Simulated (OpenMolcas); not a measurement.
# A workflow on C8H18 (SMILES CCCC(C)CCC)

Aim: the energy (HF/ANO-RCC-VDZ), then the energy (CASSCF(2,2)/ANO-RCC-VDZ), then the energy (CASPT2(2,2)/ANO-RCC-VDZ) of C8H18. 

The results are computed with OpenMolcas 26.06.

### Step 1. Starting point

C8H18: 26 atoms, total charge 0, spin state singlet. SMILES: `CCCC(C)CCC`. The coordinates come from a PBE0-D4/def2-TZVP relaxation. This is one conformer, not always the lowest.

Some bond lengths: C1–C2 1.519 Å, C2–C3 1.521 Å, C3–C4 1.531 Å, C4–C5 1.523 Å, C4–C6 1.527 Å, C6–C7 1.520 Å, C7–C8 1.519 Å, C1–H9 1.094 Å, C1–H10 1.092 Å, C1–H11 1.094 Å, C2–H12 1.095 Å, C2–H13 1.095 Å, C3–H14 1.097 Å, C3–H15 1.096 Å, C4–H16 1.099 Å, C5–H17 1.093 Å. Some angles: C1–C2–C3 112.2°, C2–C3–C4 115.9°, C3–C4–C5 111.8°, C3–C4–C6 113.5°, C5–C4–C6 110.4°, C4–C6–C7 115.1°, C6–C7–C8 112.6°, C1–C2–H12 109.3°, C1–C2–H13 109.2°, C3–C2–H12 110.0°.

### Step 2. A single-point energy at HF/ANO-RCC-VDZ (DKH2, RICD fitting) (run 1)

File geom.xyz:

```xyz
26

C     -0.811100    -1.040700    -2.907500
C     -0.776500    -0.191200    -1.648600
C     -0.772600    -1.037700    -0.384500
C     -0.788600    -0.265200     0.937300
C     -2.109600     0.461400     1.152200
C      0.381700     0.703600     1.090700
C      1.759500     0.075100     0.965300
C      2.879100     1.062100     1.246600
H     -1.708200    -1.665600    -2.935900
H     -0.805900    -0.425400    -3.810200
H      0.054100    -1.708300    -2.955400
H     -1.637400     0.485200    -1.643900
H      0.112100     0.448800    -1.669300
H     -1.644000    -1.703900    -0.403100
H      0.102400    -1.697100    -0.407700
H     -0.693300    -1.014800     1.734800
H     -2.145000     0.923500     2.142200
H     -2.958300    -0.223100     1.071500
H     -2.252800     1.257900     0.416900
H      0.301400     1.185200     2.073200
H      0.284400     1.514600     0.358000
H      1.833500    -0.773700     1.655700
H      1.889000    -0.340900    -0.039400
H      2.802900     1.466300     2.260000
H      2.840600     1.907400     0.553500
H      3.862400     0.596600     1.147300
```

File step1.input:

```
>>> EXPORT MOLCAS_PRINT=2

&GATEWAY
 Coord=geom.xyz
 Basis=ANO-RCC-VDZ
 Group=NoSym
 RICD

&SEWARD

&SCF
 PrOrbitals=1 1
```

Launch:

```bash
export MOLCAS_MEM=1860
pymolcas step1.input > step1.log
```

Standard output:

```text
--- Start Module: gateway ---
[...]
--- Stop Module: gateway /rc=_RC_ALL_IS_WELL_ ---
--- Start Module: seward ---
[...]
      Basis functions          108
--- Stop Module: seward /rc=_RC_ALL_IS_WELL_ ---
[...]
--- Start Module: scf ---
[...]
       Convergence after  10 Iterations
[...]
::    Total SCF energy                               -313.4753853459
[...]
      Total spin, S                                     0.0000000000
[...]
      Total electronic charge=   66.000000
      Total            charge=   -0.000000
[...]
      Dipole Moment (debye):
      Origin of the operator (angstrom)=   -0.0229   -0.0224    0.0435
                   X=  2.5721E-02               Y= -1.4325E-02               Z=  1.7803E-02           Total=  3.4405E-02
      Quadrupole Moment (debye*angstrom):
[...]
--- Stop Module: scf /rc=_RC_ALL_IS_WELL_ ---
[...]
```

Wall time 11 s (1 thread of Arm Neoverse N1, shared host); peak memory 0.08 GiB.

### Step 3. A single-point energy at CASSCF(2,2)/ANO-RCC-VDZ (DKH2, RICD fitting) (run 2)

geom.xyz is that of step 2.

File step2.inp:

```
&GATEWAY
  Coord = geom.xyz
  Basis = ANO-RCC-VDZ
  Group = NoSym
  RICD

&SEWARD

&RASSCF
  FileOrb = $CurrDir/step1.ScfOrb
  Spin = 1
  Nactel = 2 0 0
  Inactive = 32
  Ras2 = 2
  OrbListing = Nothing
  OrbAppear = Compact
```

Launch:

```bash
export MOLCAS_MEM=1860
pymolcas step2.inp > step2.log
```

Standard output:

```text
--- Start Module: gateway ---
[...]
--- Stop Module: gateway /rc=_RC_ALL_IS_WELL_ ---
--- Start Module: seward ---
[...]
      Basis functions          108
--- Stop Module: seward /rc=_RC_ALL_IS_WELL_ ---
[...]
--- Start Module: rasscf ---
[...]
      Number of active orbitals                  2
[...]
      Spin quantum number                      0.0
[...]
      Active orbitals                            2
[...]
      Number of CSFs                             3
[...]
      Number of root(s) required                 1
[...]
      Convergence after 18 iterations
[...]
      printout of CI-coefficients larger than  0.05 for root  1
      energy=    -313.491949
      conf/sym  11     Coeff  Weight
             1  20   0.99517 0.99037
             3  02  -0.09813 0.00963
      Natural orbitals and occupation numbers for root  1
      sym 1:   1.980740   0.019260
      ************************************************************************************************************************
      *                                                    Final results                                                     *
[...]
::    RASSCF root number  1 Total energy:   -313.49194867
[...]
      Total electronic charge=   66.000000
      Total            charge=   -0.000000
[...]
      Dipole Moment (debye):
      Origin of the operator (angstrom)=   -0.0229   -0.0224    0.0435
                   X=  2.6875E-02               Y= -2.5393E-02               Z=  3.1290E-02           Total=  4.8437E-02
      Quadrupole Moment (debye*angstrom):
[...]
--- Stop Module: rasscf /rc=_RC_ALL_IS_WELL_ ---
[...]
```

It took 16 s on 1 thread of Arm Neoverse N1, shared host; peak memory 0.083 GiB.

### Step 4. The energy at CASPT2(2,2)/ANO-RCC-VDZ (DKH2, RICD fitting, ipea shift 0.25 Eh, pt2 variant SS) (run 3)

geom.xyz is that of step 3.

File step3.inp:

```
>>> EXPORT MOLCAS_PRINT=2

&GATEWAY
  Coord=geom.xyz
  Basis=ANO-RCC-VDZ
  Group=NoSym
  RICD

&SEWARD

&RASSCF
  FileOrb=$CurrDir/step2.RasOrb
  Spin=1
  Nactel=2 0 0
  Inactive=32
  Ras2=2
  OrbListing=Nothing
  OrbAppear=Compact

&CASPT2
  Imaginary=0.2
```

Launch:

```bash
export MOLCAS_MEM=1860
pymolcas step3.inp > step3.log
```

Standard output:

```text
--- Start Module: gateway ---
[...]
--- Stop Module: gateway /rc=_RC_ALL_IS_WELL_ ---
[...]
      Basis functions          108
[...]
--- Start Module: rasscf ---
[...]
      Number of active orbitals                  2
[...]
      Spin quantum number                      0.0
[...]
      Active orbitals                            2
[...]
      Number of CSFs                             3
[...]
      Number of root(s) required                 1
[...]
      Convergence after  4 iterations
[...]
      printout of CI-coefficients larger than  0.05 for root  1
      energy=    -313.491949
      conf/sym  11     Coeff  Weight
             1  20   0.99517 0.99037
             3  02  -0.09813 0.00963
      Natural orbitals and occupation numbers for root  1
      sym 1:   1.980740   0.019260
      ************************************************************************************************************************
      *                                                    Final results                                                     *
[...]
::    RASSCF root number  1 Total energy:   -313.49194867
[...]
      Total electronic charge=   66.000000
      Total            charge=   -0.000000
[...]
      Dipole Moment (debye):
      Origin of the operator (angstrom)=   -0.0229   -0.0224    0.0435
                   X=  2.6886E-02               Y= -2.5393E-02               Z=  3.1281E-02           Total=  4.8437E-02
      Quadrupole Moment (debye*angstrom):
[...]
--- Stop Module: rasscf /rc=_RC_ALL_IS_WELL_ ---
[...]
--- Start Module: caspt2 ---
[...]
      E2 (Variational):          -0.7226643213
      Total energy:            -314.2146129933
[...]
      Reference weight:           0.78779
[...]
::    CASPT2 Root  1     Total energy:   -314.21461299
[...]
--- Stop Module: caspt2 /rc=_RC_ALL_IS_WELL_ ---
[...]
```

Run time: 16 s. Hardware: 1 thread of Arm Neoverse N1, shared host; peak memory 0.083 GiB.

### Step 5. Outcome

```
                                                      quantity          value
                           run 1, HF/ANO-RCC-VDZ: total energy  -313.47539 Eh
                          run 1, HF/ANO-RCC-VDZ: dipole moment         0.03 D
                            run 1, HF/ANO-RCC-VDZ: HOMO energy      -11.84 eV
                            run 1, HF/ANO-RCC-VDZ: LUMO energy        2.49 eV
                          run 1, HF/ANO-RCC-VDZ: HOMO–LUMO gap       14.34 eV
                  run 2, CASSCF(2,2)/ANO-RCC-VDZ: total energy  -313.49195 Eh
run 2, CASSCF(2,2)/ANO-RCC-VDZ: dipole moment (CASSCF density)         0.05 D
                  run 3, CASPT2(2,2)/ANO-RCC-VDZ: total energy  -314.21461 Eh
run 3, CASPT2(2,2)/ANO-RCC-VDZ: dipole moment (CASSCF density)         0.05 D
```

Mulliken charges (run 1, HF/ANO-RCC-VDZ) run from -0.24 on C5 to +0.12 on H23.
